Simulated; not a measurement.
# C2H4AlCl: rigid scan of one bond length from a Python script

How does the energy of C2H4AlCl change as one bond is stretched? Aim: a rigid scan of one bond length, for C2H4AlCl, run from a script.

All numbers are computed with an electronic-structure code, driven from Python. Level of theory: r2SCAN0/cc-pVDZ.

**1. The structure**

Bond lengths: C1–C2 1.277 Å, C2–Al3 1.943 Å, C2–Cl4 1.757 Å, C1–H5 1.147 Å, C1–H6 1.095 Å, Al3–H7 1.616 Å, Al3–H8 1.642 Å. Angles: C1–C2–Al3 119.5°, C1–C2–Cl4 123.8°, Al3–C2–Cl4 116.7°, C2–C1–H5 119.7°, C2–C1–H6 126.0°, H5–C1–H6 114.2°, C2–Al3–H7 122.0°, C2–Al3–H8 121.2°, H7–Al3–H8 116.7°.

No structure file is read: the coordinates are typed or built in the script.

**2. The script**

The input, scan_c2h4alcl.py:

```python
"""Potential curve of C2H4AlCl along one bond."""

import dft
import matplotlib.pyplot as plt
import numpy as np

BASIS_SET = "cc-pVDZ"
FUNCTIONAL = "r2scan0"


def main() -> None:
    geometry_ang = [
        ("C", (-1.2485, 0.5631, -0.0583)),
        ("C", (-0.2561, -0.0601, -0.5669)),
        ("Al", (1.2796, -0.4827, 0.5455)),
        ("Cl", (-0.1742, -0.5604, -2.2488)),
        ("H", (-2.1493, 0.8296, -0.7166)),
        ("H", (-1.3121, 0.9471, 0.9649)),
        ("H", (1.3667, -0.029, 2.0943)),
        ("H", (2.5861, -1.2648, -0.07)),
    ]
    molecule = dft.Crystal.molecule()
    for symbol, xyz in geometry_ang:
        molecule = molecule.atom(symbol, xyz)

    symbols = [site.symbol for site in molecule.cartesian_sites]
    start = np.array([site.position_ang for site in molecule.cartesian_sites])
    axis = (start[5] - start[0]) / np.linalg.norm(start[5] - start[0])
    moving = [5]
    lengths, energies = [0.93, 1.01, 1.09, 1.2, 1.37, 1.64, 1.97, 2.41], []
    for length in lengths:
        xyz = start.copy()
        xyz[moving] += (length - np.linalg.norm(start[5] - start[0])) * axis
        point = dft.Crystal.molecule()
        for symbol, place in zip(symbols, xyz):
            point = point.atom(symbol, place.tolist())
        job = (
            point.calculation()
            .basis(gaussian=BASIS_SET)
            .functional(FUNCTIONAL)
        )
        report = job.run(threads=1).report
        energies.append(report["free_energy_ev"])
        print(f"r = {length:6.3f} A  E = {energies[-1]:.5f} eV  <S^2> = {abs(report['mean_field']['state']['spin_squared']):.3f}")

    print("energy above the lowest point (eV):", [round(e - min(energies), 3) for e in energies])
    plt.figure(figsize=(4.5, 3))
    plt.plot(lengths, np.array(energies) - min(energies), "o-")
    plt.xlabel("bond length (A)")
    plt.ylabel("E - E(min) (eV)")
    plt.tight_layout()
    plt.savefig("scan.png", dpi=100)


if __name__ == "__main__":
    main()
```

**3. Launch**

Launch:

```bash
> python scan_c2h4alcl.py
```

The log of the run:

```text
r =  0.930 A  E = -21253.53996 eV  <S^2> = 0.000
r =  1.010 A  E = -21254.03697 eV  <S^2> = 0.000
r =  1.090 A  E = -21254.16780 eV  <S^2> = 0.000
r =  1.200 A  E = -21253.98544 eV  <S^2> = 0.000
r =  1.370 A  E = -21253.29493 eV  <S^2> = 0.000
r =  1.640 A  E = -21251.92788 eV  <S^2> = 0.000
r =  1.970 A  E = -21250.41593 eV  <S^2> = 0.000
r =  2.410 A  E = -21248.92932 eV  <S^2> = 0.000
energy above the lowest point (eV): [0.628, 0.131, 0.0, 0.182, 0.873, 2.24, 3.752, 5.238]
```

Run time: 42 s. Hardware: 1 thread of Arm Neoverse V1, shared host; peak memory 0.28 GiB.

**4. The runs side by side**

From the records of these 8 runs:

```csv
run,distance (Å),energy from run 3 (eV),SCF cycles,CPU time (s)
1,0.93,0.6278,16,5.3
2,1.01,0.1308,16,4.9
3,1.09,0.0000,17,5
4,1.20,0.1824,17,5
5,1.37,0.8729,16,4.9
6,1.64,2.2399,17,5
7,1.97,3.7519,18,5.6
8,2.41,5.2385,17,4.9
```

**5. Summary of results**

| quantity | value |
| --- | --- |
| runs compared | 8 |
| range of energy | 5.238 eV |
| lowest point, distance (Å) | 1.09 |

What this shows: The lowest point, at 1.09, lies inside the range. The ends stand 0.628 and 5.24 eV above it. The distance scanned is the script's pair 0, 5. Notes:
- The rest of the molecule is held rigid at a force-field or estimated start geometry, and the basis set is modest; single-reference methods fail as a bond breaks.
- The orbitals are restricted, so S² is zero by construction.
- Toward dissociation an unrestricted state can lie under the restricted one, by tenths of an eV for polar bonds under a functional and by 1 to 2 eV or more for others.
